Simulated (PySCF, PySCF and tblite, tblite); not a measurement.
# C₄H₉BBrN: a scan of ring puckering, part 3 of 4

PySCF and tblite. Atoms count from 0.

### Step 14. Shieldings, coordinate held at 15.4: PBE/pcSseg-1

Job settings and geometry (Å):

```
{"job": {"kind": "nmr", "xc": "PBE", "basis": "pcSseg-1", "every": 1, "pop": false}, "charge": 0, "multiplicity": 1}
N      2.611062    -0.637790     0.199074
B      1.449161     0.103915     0.092465
Br     1.639436     1.973826    -0.186454
C      0.017943    -0.565345     0.198713
C     -0.951226     0.095551     1.215433
C     -1.675657     0.787286     0.054426
C     -0.988292    -0.177143    -0.919723
H      2.624579    -1.632665     0.347412
H      3.536078    -0.241330     0.137917
H      0.106300    -1.648017     0.336285
H     -1.573556    -0.636497     1.726231
H     -0.499067     0.752772     1.958290
H     -2.763499     0.755796     0.077820
H     -1.355203     1.817206    -0.082193
H     -1.625246    -1.011086    -1.207614
H     -0.564348     0.270643    -1.818615
```

What it wrote:

```text
coarse grid: 60600 points
cycle   1  E = -2810.5413723160  dE = -5.308e-01  |g| = 1.041e+00  |ddm| = 3.727e+00
cycle   2  E = -2810.3472569943  dE =  1.941e-01  |g| = 1.206e+00  |ddm| = 1.620e+00
cycle   3  E = -2810.6298102532  dE = -2.826e-01  |g| = 3.520e-01  |ddm| = 1.362e+00
cycle   4  E = -2810.6599169395  dE = -3.011e-02  |g| = 5.846e-02  |ddm| = 3.670e-01
cycle   5  E = -2810.6604042955  dE = -4.874e-04  |g| = 4.219e-02  |ddm| = 9.022e-02
cycle   6  E = -2810.6608122614  dE = -4.080e-04  |g| = 4.379e-03  |ddm| = 3.429e-02
cycle   7  E = -2810.6608157611  dE = -3.500e-06  |g| = 2.854e-03  |ddm| = 7.369e-03
final grid: 128456 points
cycle   8  E = -2810.6608314243  dE =  5.141e-06  |g| = 5.426e-03  |ddm| = 7.958e-03
cycle   9  E = -2810.6608110932  dE =  2.033e-05  |g| = 1.061e-02  |ddm| = 1.349e-02
cycle  10  E = -2810.6608385197  dE = -2.743e-05  |g| = 7.229e-04  |ddm| = 8.769e-03
cycle  11  E = -2810.6608386396  dE = -1.199e-07  |g| = 6.894e-05  |ddm| = 6.720e-04
cycle  12  E = -2810.6608386407  dE = -1.114e-09  |g| = 1.211e-05  |ddm| = 7.906e-05
cycle  13  E = -2810.6608386407  dE = -4.184e-11  |g| = 2.645e-06  |ddm| = 1.251e-05
converged SCF energy = -2810.6608386407

GIAO shielding tensors (ppm)
atom      isotropic    diamagn.    paramagn.     s11        s22        s33       span
  0 N      150.332     313.132    -162.800     72.304    176.424    202.269    129.965
  1 B       53.174     192.708    -139.534     22.364     45.433     91.725     69.362
  2 Br    2500.649    3125.462    -624.813   2106.627   2612.122   2783.197    676.571
  3 C      152.454     249.313     -96.859    144.462    152.406    160.495     16.033
  4 C      155.146     248.846     -93.700    143.647    148.873    172.918     29.271
  5 C      159.802     249.874     -90.071    144.140    161.062    174.204     30.064
  6 C      154.961     248.006     -93.044    143.423    148.916    172.545     29.122
  7 H       27.633      30.542      -2.910     22.004     24.995     35.899     13.895
  8 H       27.626      28.830      -1.204     21.633     25.835     35.412     13.778
  9 H       29.601      33.221      -3.620     25.075     29.476     34.252      9.177
 10 H       29.200      30.680      -1.480     26.105     26.964     34.530      8.425
 11 H       29.587      30.502      -0.916     25.310     28.935     34.515      9.205
 12 H       29.722      29.508       0.214     25.861     26.679     36.626     10.765
 13 H       28.765      30.869      -2.104     24.231     30.404     31.658      7.427
 14 H       29.200      30.750      -1.551     26.136     26.934     34.529      8.393
 15 H       29.553      30.691      -1.138     25.207     29.043     34.409      9.203
```

It took 39 s on 1 thread of Intel Xeon at 2.80GHz, shared host; peak memory 0.87 GiB.

In short: HOMO -6.42 eV, LUMO -0.45 eV; dipole 2.57 D.

### Step 15. Shieldings, coordinate held at 28.5: PBE/pcSseg-1

Job settings and geometry (Å):

```
{"job": {"kind": "nmr", "xc": "PBE", "basis": "pcSseg-1", "every": 1, "pop": false}, "charge": 0, "multiplicity": 1}
N      2.600361    -0.557477     0.189685
B      1.436402     0.184373     0.086921
Br     1.663890     2.050873    -0.193361
C      0.036979    -0.545919     0.205068
C     -1.013613     0.010918     1.197952
C     -1.560289     0.857087     0.044883
C     -1.051550    -0.246153    -0.885916
H      2.613092    -1.552582     0.337410
H      3.525664    -0.162274     0.124109
H      0.218478    -1.621556     0.335296
H     -1.715828    -0.758555     1.507840
H     -0.641356     0.539144     2.077796
H     -2.633740     1.052358     0.038684
H     -1.031365     1.794526    -0.080530
H     -1.754998    -1.068927    -0.974536
H     -0.699889     0.048219    -1.875577
```

What it wrote:

```text
coarse grid: 60600 points
cycle   1  E = -2810.5379155554  dE = -5.201e-01  |g| = 1.039e+00  |ddm| = 3.689e+00
cycle   2  E = -2810.3420762165  dE =  1.958e-01  |g| = 1.209e+00  |ddm| = 1.608e+00
cycle   3  E = -2810.6240459066  dE = -2.820e-01  |g| = 3.564e-01  |ddm| = 1.358e+00
cycle   4  E = -2810.6548072901  dE = -3.076e-02  |g| = 6.079e-02  |ddm| = 3.724e-01
cycle   5  E = -2810.6553528974  dE = -5.456e-04  |g| = 4.331e-02  |ddm| = 9.354e-02
cycle   6  E = -2810.6557833995  dE = -4.305e-04  |g| = 4.528e-03  |ddm| = 3.557e-02
cycle   7  E = -2810.6557870891  dE = -3.690e-06  |g| = 2.994e-03  |ddm| = 7.620e-03
final grid: 128456 points
cycle   8  E = -2810.6558466517  dE =  5.936e-06  |g| = 5.800e-03  |ddm| = 8.189e-03
cycle   9  E = -2810.6558224723  dE =  2.418e-05  |g| = 1.151e-02  |ddm| = 1.448e-02
cycle  10  E = -2810.6558547700  dE = -3.230e-05  |g| = 7.613e-04  |ddm| = 9.454e-03
cycle  11  E = -2810.6558549033  dE = -1.333e-07  |g| = 7.293e-05  |ddm| = 7.167e-04
cycle  12  E = -2810.6558549046  dE = -1.239e-09  |g| = 1.380e-05  |ddm| = 7.908e-05
cycle  13  E = -2810.6558549046  dE = -4.366e-11  |g| = 2.723e-06  |ddm| = 1.317e-05
converged SCF energy = -2810.6558549046

GIAO shielding tensors (ppm)
atom      isotropic    diamagn.    paramagn.     s11        s22        s33       span
  0 N      146.057     313.316    -167.260     64.988    172.278    200.904    135.917
  1 B       54.065     191.523    -137.458     22.437     44.751     95.005     72.568
  2 Br    2458.683    3125.305    -666.623   2070.197   2555.360   2750.491    680.295
  3 C      148.195     248.700    -100.505    138.796    151.631    154.158     15.362
  4 C      150.880     249.235     -98.355    137.596    152.672    162.370     24.773
  5 C      156.968     249.417     -92.448    137.631    164.761    168.512     30.881
  6 C      149.410     248.558     -99.148    135.880    150.705    161.646     25.767
  7 H       27.570      30.711      -3.141     22.124     25.031     35.556     13.432
  8 H       27.584      28.915      -1.331     21.752     25.741     35.259     13.507
  9 H       29.662      33.328      -3.666     24.441     29.663     34.882     10.442
 10 H       29.372      31.109      -1.737     26.566     27.046     34.504      7.938
 11 H       29.630      30.400      -0.770     25.173     28.231     35.487     10.315
 12 H       29.944      29.592       0.353     25.467     26.887     37.479     12.012
 13 H       28.251      31.121      -2.870     22.095     29.245     33.413     11.318
 14 H       29.368      31.206      -1.837     26.620     27.043     34.441      7.821
 15 H       29.584      30.660      -1.076     25.109     28.317     35.326     10.217
```

Wall time 39 s (1 thread of Intel Xeon at 2.80GHz, shared host); peak memory 0.87 GiB.

In short: HOMO -6.42 eV, LUMO -0.54 eV; dipole 2.52 D.

### Step 16. Couplings, coordinate held at -34.8: B3LYP/pcseg-1+pcJ-1

Job settings and geometry (Å):

```
{"job": {"kind": "j", "xc": "B3LYP", "basis": {"default": "pcseg-1", "H": "pcJ-1"}, "nuclei": ["H"], "every": 2, "pop": false}, "charge": 0, "multiplicity": 1}
N      2.540247    -1.051167     0.245836
B      1.595183    -0.049426     0.120099
Br     2.234864     1.722908    -0.149205
C      0.042119    -0.323603     0.190341
C     -0.848724     0.544215     1.108521
C     -1.982357     0.229424     0.130024
C     -0.894684     0.275328    -0.941803
H      2.310309    -2.019468     0.391931
H      3.534571    -0.889975     0.202771
H     -0.200859    -1.377150     0.328109
H     -0.957553     0.218162     2.145291
H     -0.565231     1.591896     1.082376
H     -2.380625    -0.770671     0.270086
H     -2.803847     0.944545     0.051658
H     -1.027081    -0.325527    -1.842169
H     -0.607866     1.287629    -1.204403
```

What it wrote:

```text
coarse grid: 60600 points
cycle   1  E = -2811.3149165653  dE = -2.914e-01  |g| = 4.689e-01  |ddm| = 3.575e+00
cycle   2  E = -2811.2849333514  dE =  2.998e-02  |g| = 5.998e-01  |ddm| = 9.988e-01
cycle   3  E = -2811.3711784898  dE = -8.625e-02  |g| = 5.837e-02  |ddm| = 5.750e-01
cycle   4  E = -2811.3720242157  dE = -8.457e-04  |g| = 1.853e-02  |ddm| = 9.973e-02
cycle   5  E = -2811.3720939049  dE = -6.969e-05  |g| = 8.944e-03  |ddm| = 2.967e-02
cycle   6  E = -2811.3721113802  dE = -1.748e-05  |g| = 2.069e-03  |ddm| = 9.189e-03
cycle   7  E = -2811.3721123845  dE = -1.004e-06  |g| = 2.789e-04  |ddm| = 2.388e-03
final grid: 128456 points
cycle   8  E = -2811.3721159583  dE = -3.222e-08  |g| = 3.389e-04  |ddm| = 1.902e-03
cycle   9  E = -2811.3721159342  dE =  2.413e-08  |g| = 4.455e-04  |ddm| = 1.032e-03
cycle  10  E = -2811.3721159914  dE = -5.715e-08  |g| = 3.703e-05  |ddm| = 5.691e-04
cycle  11  E = -2811.3721159917  dE = -3.483e-10  |g| = 4.945e-06  |ddm| = 4.818e-05
converged SCF energy = -2811.3721159917

Indirect spin-spin couplings (Hz)
  i      j    bonds     total        FC       PSO       DSO        SD
  7 H    8 H    2     -4.268    -4.187     4.868    -4.949         -
  7 H    9 H    4      0.453    -0.237    -1.105     1.796         -
  7 H   11 H    5     -0.313     0.023     0.700    -1.035         -
  7 H   15 H    5     -0.312     0.024     0.695    -1.030         -
  8 H    9 H    4     -0.201     0.215     1.180    -1.595         -
  8 H   10 H    5     -0.373    -0.050     0.651    -0.975         -
  8 H   11 H    5     -0.583    -0.016     0.622    -1.189         -
  8 H   12 H    6     -0.325    -0.008     0.727    -1.044         -
  8 H   14 H    5     -0.371    -0.052     0.639    -0.958         -
  8 H   15 H    5     -0.588    -0.022     0.614    -1.180         -
  9 H   10 H    3      5.522     5.323     0.184     0.015         -
  9 H   11 H    3     10.789    11.433     1.825    -2.468         -
  9 H   12 H    4      0.623    -0.114    -1.189     1.926         -
  9 H   14 H    3      4.920     4.704     0.146     0.071         -
  9 H   15 H    3      9.077     9.687     1.778    -2.389         -
 10 H   11 H    2     -9.331    -9.243     1.863    -1.951         -
 10 H   12 H    3      5.942     5.899     0.317    -0.274         -
 10 H   13 H    3     -0.253     0.147     1.039    -1.439         -
 10 H   14 H    4      9.282     9.867     1.520    -2.105         -
 10 H   15 H    4     -0.243     0.254     1.401    -1.898         -
 11 H   12 H    3     11.274    12.041     1.888    -2.656         -
 11 H   13 H    3      5.780     5.602     0.278    -0.100         -
 11 H   15 H    4      0.955    -0.096    -1.104     2.154         -
 12 H   13 H    2     -8.712    -8.310     1.990    -2.392         -
 12 H   14 H    3      6.050     6.000     0.311    -0.261         -
 12 H   15 H    3     11.424    12.196     1.888    -2.660         -
 13 H   14 H    3     -0.273     0.143     1.066    -1.482         -
 13 H   15 H    3      5.805     5.634     0.299    -0.128         -
 14 H   15 H    2     -8.561    -8.429     1.903    -2.035         -
```

Run time: 30 s. Hardware: 1 thread of Intel Xeon at 2.80GHz, shared host; peak memory 1 GiB.

Key values: HOMO -7.49 eV, LUMO 0.32 eV; dipole 2.61 D.

### Step 17. Couplings, coordinate held at -8.1: B3LYP/pcseg-1+pcJ-1

Job settings and geometry (Å):

```
{"job": {"kind": "j", "xc": "B3LYP", "basis": {"default": "pcseg-1", "H": "pcJ-1"}, "nuclei": ["H"], "every": 2, "pop": false}, "charge": 0, "multiplicity": 1}
N      2.606559    -0.847852     0.233912
B      1.547727     0.030643     0.101478
Br     1.962338     1.864862    -0.180569
C      0.038544    -0.436839     0.181297
C     -0.879644     0.297204     1.196101
C     -1.912258     0.551916     0.089880
C     -0.917638     0.022275    -0.951832
H      2.493695    -1.835729     0.386228
H      3.574532    -0.569574     0.188990
H     -0.035400    -1.519571     0.321126
H     -1.219318    -0.309037     2.033960
H     -0.441227     1.215271     1.586154
H     -2.806837    -0.061525     0.184230
H     -2.210677     1.590335    -0.037394
H     -1.283783    -0.774401    -1.596881
H     -0.498342     0.810354    -1.576477
```

What it wrote:

```text
coarse grid: 60600 points
cycle   1  E = -2811.3209669221  dE = -3.228e-01  |g| = 4.777e-01  |ddm| = 3.639e+00
cycle   2  E = -2811.2895217143  dE =  3.145e-02  |g| = 6.101e-01  |ddm| = 1.025e+00
cycle   3  E = -2811.3796049566  dE = -9.008e-02  |g| = 5.760e-02  |ddm| = 5.889e-01
cycle   4  E = -2811.3804227070  dE = -8.178e-04  |g| = 1.855e-02  |ddm| = 9.724e-02
cycle   5  E = -2811.3804925019  dE = -6.979e-05  |g| = 8.982e-03  |ddm| = 2.985e-02
cycle   6  E = -2811.3805102624  dE = -1.776e-05  |g| = 2.018e-03  |ddm| = 9.149e-03
cycle   7  E = -2811.3805112081  dE = -9.457e-07  |g| = 3.303e-04  |ddm| = 2.439e-03
final grid: 128456 points
cycle   8  E = -2811.3804920699  dE = -3.754e-08  |g| = 4.066e-04  |ddm| = 2.406e-03
cycle   9  E = -2811.3804920337  dE =  3.624e-08  |g| = 5.396e-04  |ddm| = 1.184e-03
cycle  10  E = -2811.3804921175  dE = -8.387e-08  |g| = 3.561e-05  |ddm| = 6.603e-04
cycle  11  E = -2811.3804921178  dE = -3.110e-10  |g| = 6.024e-06  |ddm| = 4.736e-05
converged SCF energy = -2811.3804921178

Indirect spin-spin couplings (Hz)
  i      j    bonds     total        FC       PSO       DSO        SD
  7 H    8 H    2     -4.243    -4.157     4.861    -4.947         -
  7 H    9 H    4      0.452    -0.262    -1.144     1.857         -
  7 H   11 H    5     -0.160     0.060     0.549    -0.769         -
  7 H   12 H    6     -0.163     0.006     0.477    -0.646         -
  7 H   13 H    6     -0.292     0.046     0.706    -1.044         -
  7 H   15 H    5     -0.186     0.057     0.574    -0.816         -
  8 H    9 H    4      0.223     0.642     1.206    -1.625         -
  8 H   10 H    5     -0.353    -0.006     0.735    -1.082         -
  8 H   11 H    5     -0.353     0.077     0.522    -0.952         -
  8 H   12 H    6     -0.353     0.051     0.779    -1.183         -
  8 H   13 H    6     -0.249     0.250     0.674    -1.172         -
  8 H   14 H    5     -0.366    -0.009     0.738    -1.095         -
  8 H   15 H    5     -0.397     0.065     0.534    -0.996         -
  9 H   10 H    3     11.400    11.001    -0.141     0.541         -
  9 H   11 H    3      8.733     9.218     1.565    -2.050         -
  9 H   12 H    4     -0.333    -0.288     0.242    -0.288         -
  9 H   13 H    4     -1.951    -1.300     1.445    -2.097         -
  9 H   14 H    3     11.332    10.931    -0.144     0.546         -
  9 H   15 H    3      8.685     9.165     1.564    -2.044         -
 10 H   11 H    2    -12.777   -12.695     1.866    -1.949         -
 10 H   12 H    3     11.963    11.755     0.077     0.131         -
 10 H   13 H    3      3.824     4.373     1.394    -1.943         -
 10 H   14 H    4      1.343     1.749     0.986    -1.392         -
 10 H   15 H    4     -1.627    -1.016     1.491    -2.102         -
 11 H   12 H    3      8.731     9.326     1.602    -2.197         -
 11 H   13 H    3     12.004    11.547    -0.036     0.493         -
 11 H   14 H    4     -1.630    -1.016     1.492    -2.106         -
 11 H   15 H    4     -0.159    -0.266     0.334    -0.227         -
 12 H   13 H    2    -12.781   -12.440     1.988    -2.330         -
 12 H   14 H    3     12.013    11.803     0.077     0.134         -
 12 H   15 H    3      8.741     9.330     1.601    -2.189         -
 13 H   14 H    3      3.846     4.394     1.395    -1.943         -
 13 H   15 H    3     12.016    11.551    -0.036     0.501         -
 14 H   15 H    2    -12.814   -12.743     1.865    -1.936         -
```

Wall time 29 s (1 thread of Intel Xeon at 2.80GHz, shared host); peak memory 1 GiB.

This run: HOMO -7.56 eV, LUMO 0.33 eV; dipole 2.65 D.

### Step 18. Couplings, coordinate held at 22.2: B3LYP/pcseg-1+pcJ-1

Job settings and geometry (Å):

```
{"job": {"kind": "j", "xc": "B3LYP", "basis": {"default": "pcseg-1", "H": "pcJ-1"}, "nuclei": ["H"], "every": 2, "pop": false}, "charge": 0, "multiplicity": 1}
N      2.604747    -0.591580     0.193097
B      1.439017     0.145601     0.088338
Br     1.639467     2.014641    -0.189590
C      0.026705    -0.560736     0.200584
C     -0.981715     0.049714     1.208176
C     -1.612807     0.827383     0.048576
C     -1.018270    -0.216157    -0.902632
H      2.620653    -1.586764     0.338849
H      3.529345    -0.194623     0.129225
H      0.166875    -1.639882     0.334907
H     -1.653006    -0.704490     1.611907
H     -0.567741     0.636679     2.028771
H     -2.698195     0.921610     0.054737
H     -1.174480     1.811896    -0.082995
H     -1.697485    -1.045208    -1.084655
H     -0.630872     0.147657    -1.854295
```

What it wrote:

```text
coarse grid: 60600 points
cycle   1  E = -2811.3189667067  dE = -3.026e-01  |g| = 4.767e-01  |ddm| = 3.591e+00
cycle   2  E = -2811.2859353371  dE =  3.303e-02  |g| = 6.151e-01  |ddm| = 1.024e+00
cycle   3  E = -2811.3772648764  dE = -9.133e-02  |g| = 5.633e-02  |ddm| = 5.861e-01
cycle   4  E = -2811.3780474067  dE = -7.825e-04  |g| = 1.865e-02  |ddm| = 9.749e-02
cycle   5  E = -2811.3781223803  dE = -7.497e-05  |g| = 8.642e-03  |ddm| = 3.116e-02
cycle   6  E = -2811.3781390343  dE = -1.665e-05  |g| = 2.036e-03  |ddm| = 9.115e-03
cycle   7  E = -2811.3781399873  dE = -9.530e-07  |g| = 3.982e-04  |ddm| = 2.418e-03
final grid: 128456 points
cycle   8  E = -2811.3781632541  dE = -1.978e-08  |g| = 5.408e-04  |ddm| = 2.535e-03
cycle   9  E = -2811.3781631757  dE =  7.836e-08  |g| = 7.533e-04  |ddm| = 1.568e-03
cycle  10  E = -2811.3781633395  dE = -1.638e-07  |g| = 4.984e-05  |ddm| = 8.895e-04
cycle  11  E = -2811.3781633401  dE = -6.066e-10  |g| = 7.952e-06  |ddm| = 5.736e-05
converged SCF energy = -2811.3781633401

Indirect spin-spin couplings (Hz)
  i      j    bonds     total        FC       PSO       DSO        SD
  7 H    8 H    2     -4.247    -4.173     4.837    -4.911         -
  7 H    9 H    4      0.530    -0.255    -1.283     2.068         -
  7 H   12 H    6     -0.324     0.012     0.744    -1.081         -
  7 H   13 H    6     -0.453    -0.008     0.685    -1.130         -
  8 H    9 H    4      0.643     1.054     1.238    -1.650         -
  8 H   10 H    5     -0.254     0.160     0.873    -1.287         -
  8 H   11 H    5     -0.197     0.115     0.511    -0.823         -
  8 H   12 H    6     -0.419     0.107     0.814    -1.340         -
  8 H   13 H    6     -0.746     0.015     0.522    -1.283         -
  8 H   14 H    5     -0.254     0.163     0.871    -1.288         -
  8 H   15 H    5     -0.233     0.098     0.515    -0.846         -
  9 H   10 H    3     10.516    10.154    -0.141     0.503         -
  9 H   11 H    3      1.543     1.836     1.114    -1.407         -
  9 H   12 H    4      3.378     3.847     1.203    -1.672         -
  9 H   13 H    4     -1.702    -1.146     1.422    -1.978         -
  9 H   14 H    3     10.130     9.767    -0.140     0.503         -
  9 H   15 H    3      1.511     1.796     1.109    -1.394         -
 10 H   11 H    2    -10.712   -10.516     1.904    -2.100         -
 10 H   12 H    3      9.474     9.319     0.158    -0.003         -
 10 H   13 H    3     11.675    12.306     1.768    -2.398         -
 10 H   15 H    4     -1.425    -0.821     1.455    -2.059         -
 11 H   12 H    3      1.036     1.399     1.154    -1.517         -
 11 H   13 H    3      9.613     9.099     0.046     0.469         -
 11 H   14 H    4     -1.440    -0.835     1.456    -2.061         -
 11 H   15 H    4      4.883     5.366     1.315    -1.798         -
 12 H   13 H    2    -11.934   -11.883     1.905    -1.957         -
 12 H   14 H    3      9.447     9.293     0.163    -0.009         -
 12 H   15 H    3      1.034     1.394     1.157    -1.517         -
 13 H   14 H    3     11.649    12.279     1.768    -2.398         -
 13 H   15 H    3      9.642     9.119     0.044     0.479         -
 14 H   15 H    2    -10.570   -10.373     1.912    -2.110         -
```

Run time: 30 s. Hardware: 1 thread of Intel Xeon at 2.80GHz, shared host; peak memory 1 GiB.

Key values: HOMO -7.43 eV, LUMO 0.37 eV; dipole 2.58 D.

(Continued in part 4 of 4.)
